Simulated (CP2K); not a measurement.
# C2H3CuO (SMILES [CH3][Cu]<-[C-]#[O+]) at GFN2-xTB

Aim: the energy difference between two shapes of C2H3CuO at GFN2-xTB, from 2 runs. 

The results are computed with CP2K 2026.2.

5 further runs of the same task are left out: 2 that didn't finish, 3 set aside as unsound or not needed.

## Step 1: The structure to begin with

C2H3CuO: 7 atoms, total charge 0, spin state singlet. As SMILES, `[CH3][Cu]<-[C-]#[O+]`. The shape comes from GFN2-xTB, which is rough for such elements, and wasn't checked as a minimum.

Bond lengths: Cu1–C2 1.773 Å, C2–O3 1.139 Å, Cu1–C4 1.983 Å, C4–H5 1.094 Å, C4–H6 1.099 Å, C4–H7 1.096 Å. Angles: Cu1–C2–O3 179.7°, C2–Cu1–C4 169.4°, Cu1–C4–H5 115.8°, Cu1–C4–H6 112.3°, Cu1–C4–H7 113.8°, H5–C4–H6 104.6°, H5–C4–H7 104.5°, H6–C4–H7 104.8°.

## Step 2: The energy at GFN2-xTB

molecule.inp

```
&GLOBAL
   PROJECT molecule
   RUN_TYPE ENERGY
   PRINT_LEVEL MEDIUM
&END GLOBAL

&FORCE_EVAL
   METHOD QS
   &DFT
      CHARGE 0
      MULTIPLICITY 1
      &QS
         METHOD XTB
         EPS_DEFAULT 1.0E-10
         &XTB
            GFN_TYPE TBLITE
            &TBLITE
               METHOD GFN2
            &END TBLITE
            CHECK_ATOMIC_CHARGES F
         &END XTB
      &END QS
      &POISSON
         PERIODIC NONE
         POISSON_SOLVER ANALYTIC
      &END POISSON
      &SCF
         SCF_GUESS ATOMIC
         EPS_SCF 1.0E-06
         MAX_SCF 150
         ADDED_MOS 4
         &DIAGONALIZATION
            ALGORITHM STANDARD
         &END DIAGONALIZATION
         &MIXING
            METHOD DIRECT_P_MIXING
            ALPHA 0.4
         &END MIXING
         &SMEAR ON
            METHOD FERMI_DIRAC
            ELECTRONIC_TEMPERATURE [K] 300
         &END SMEAR
      &END SCF
      &PRINT
         &MOMENTS
            PERIODIC F
            REFERENCE COM
            MAX_MOMENT 1
         &END MOMENTS
         &MO ON
            ENERGIES T
            OCCUPATION_NUMBERS T
            NDIGITS 6
            &EACH
               QS_SCF 0
            &END EACH
            ADD_LAST NUMERIC
         &END MO
         &HIRSHFELD OFF
         &END HIRSHFELD
      &END PRINT
   &END DFT
   &SUBSYS
      &CELL
         ABC [angstrom] 13.5 13.7 17.4
         PERIODIC NONE
      &END CELL
      &COORD
         UNIT bohr
         Cu     0.2994460    -0.1518584     1.2316479
         C      0.0308781    -0.0095053     4.5685452
         O     -0.1325076     0.0736237     6.7134221
         C     -0.0162894     0.0054046    -2.4987660
         H     -1.9462478    -0.0148910    -3.2383481
         H      0.9202966    -1.5930391    -3.4352575
         H      0.8444052     1.6902844    -3.3412248
      &END COORD
      &TOPOLOGY
         &CENTER_COORDINATES
         &END CENTER_COORDINATES
      &END TOPOLOGY
   &END SUBSYS
&END FORCE_EVAL
```

Run with:

```console
OMP_NUM_THREADS=1 cp2k.psmp -i molecule.inp > molecule.out 2>&1
```

Output:

```text
CP2K| version string:                                       CP2K version 2026.2
[...]
 GLOBAL| Method name                                                        CP2K
[...]
 GLOBAL| Run type                                                         ENERGY
[...]
                             - Atoms:                                          7
[...]
                             - Spherical basis functions:                     24
[...]
 Number of electrons:                                                         28
[...]
  *** SCF run converged in    39 steps ***
[...]
  Fermi energy:                                                -0.32915792614687
[...]
 TB_DIPOLE| Moment [Debye]          0.14904291      -0.07130678       1.99881114
 TB_DIPOLE| Derivative [a.u.]       0.00000000       0.00000000       0.00000000
[...]
 ENERGY| Total FORCE_EVAL ( QS ) energy [hartree]            -13.700349866913108
[...]
```

Wall time 0.3 s (1 thread of Arm Neoverse V1, shared host).

## Step 3: The distorted shape at the same level

molecule.inp

```
&FORCE_EVAL
 METHOD Quickstep
 &DFT
  &QS
   METHOD XTB
   EPS_DEFAULT 1.0E-10
   &XTB
    GFN_TYPE TBLITE
    &TBLITE
     METHOD GFN2
    &END
    CHECK_ATOMIC_CHARGES F
   &END
  &END
  &POISSON
   PERIODIC NONE
   POISSON_SOLVER ANALYTIC
  &END
  &SCF
   SCF_GUESS ATOMIC
   EPS_SCF 1.0E-06
   MAX_SCF 150
   ADDED_MOS 4
   &DIAGONALIZATION
    ALGORITHM STANDARD
   &END
   &MIXING
    METHOD DIRECT_P_MIXING
    ALPHA 0.4
   &END
   &SMEAR ON
    METHOD FERMI_DIRAC
    ELECTRONIC_TEMPERATURE [K] 300
   &END
  &END
  &PRINT
   &MOMENTS
    PERIODIC F
    REFERENCE COM
    MAX_MOMENT 1
   &END
   &MO ON
    ENERGIES T
    OCCUPATION_NUMBERS T
    NDIGITS 6
    &EACH
     QS_SCF 0
    &END
    ADD_LAST NUMERIC
   &END
   &HIRSHFELD OFF
   &END
  &END
 &END
 &SUBSYS
  &CELL
   ABC 13.6 13.7 17.4
   PERIODIC NONE
  &END
  &COORD
   UNIT bohr
   Cu     0.2444096    -0.1897191     1.2426367
   C      0.0329020    -0.0861828     4.5238173
   O     -0.1701793     0.1993245     6.8142957
   C      0.1253418    -0.0466441    -2.4726575
   H     -2.0667859    -0.1399304    -3.2779737
   H      1.0306283    -1.5645591    -3.4774702
   H      0.8689206     1.6254064    -3.2339752
  &END
  &TOPOLOGY
   &CENTER_COORDINATES
   &END
  &END
 &END
&END
&GLOBAL
 PROJECT_NAME molecule
 RUN_TYPE ENERGY
 PRINT_LEVEL MEDIUM
&END
```

Run with:

```console
OMP_NUM_THREADS=1 cp2k.psmp -i molecule.inp -o molecule.out
```

Output:

```text
CP2K| version string:                                       CP2K version 2026.2
[...]
 GLOBAL| Method name                                                        CP2K
[...]
 GLOBAL| Run type                                                         ENERGY
[...]
                             - Atoms:                                          7
[...]
                             - Spherical basis functions:                     24
[...]
 Number of electrons:                                                         28
[...]
  *** SCF run converged in    47 steps ***
[...]
  Fermi energy:                                                -0.34263380834835
[...]
 TB_DIPOLE| Moment [Debye]          0.36484487      -0.13798386       1.13256999
 TB_DIPOLE| Derivative [a.u.]       0.00000000       0.00000000       0.00000000
[...]
 ENERGY| Total FORCE_EVAL ( QS ) energy [hartree]            -13.680850566754023
[...]
```

It took 0.32 s on 1 thread of Arm Neoverse V1, shared host.

## Step 4: Summary of results

Level: GFN2-xTB.

| quantity | value |
| --- | --- |
| first shape: total energy | -13.70035 Eh |
| first shape: dipole moment (from atomic charges alone) | 2.01 D |
| first shape: HOMO energy | -9.65 eV |
| first shape: LUMO energy | -8.25 eV |
| first shape: HOMO–LUMO gap | 1.40 eV |
| distorted shape: total energy | -13.68085 Eh |
| distorted shape: dipole moment (from atomic charges alone) | 1.20 D |
| distorted shape: HOMO energy | -9.83 eV |
| distorted shape: LUMO energy | -8.81 eV |
| distorted shape: HOMO–LUMO gap | 1.02 eV |
| energy change with the atoms displaced | 0.531 eV |

With the atoms displaced the energy rises by 0.53 eV (12.2 kcal/mol). The dipole (first shape) comes from point charges on the atoms alone, without atomic dipoles, so it is partial. The dipole (distorted shape) comes from point charges on the atoms alone, without atomic dipoles, so it is partial.
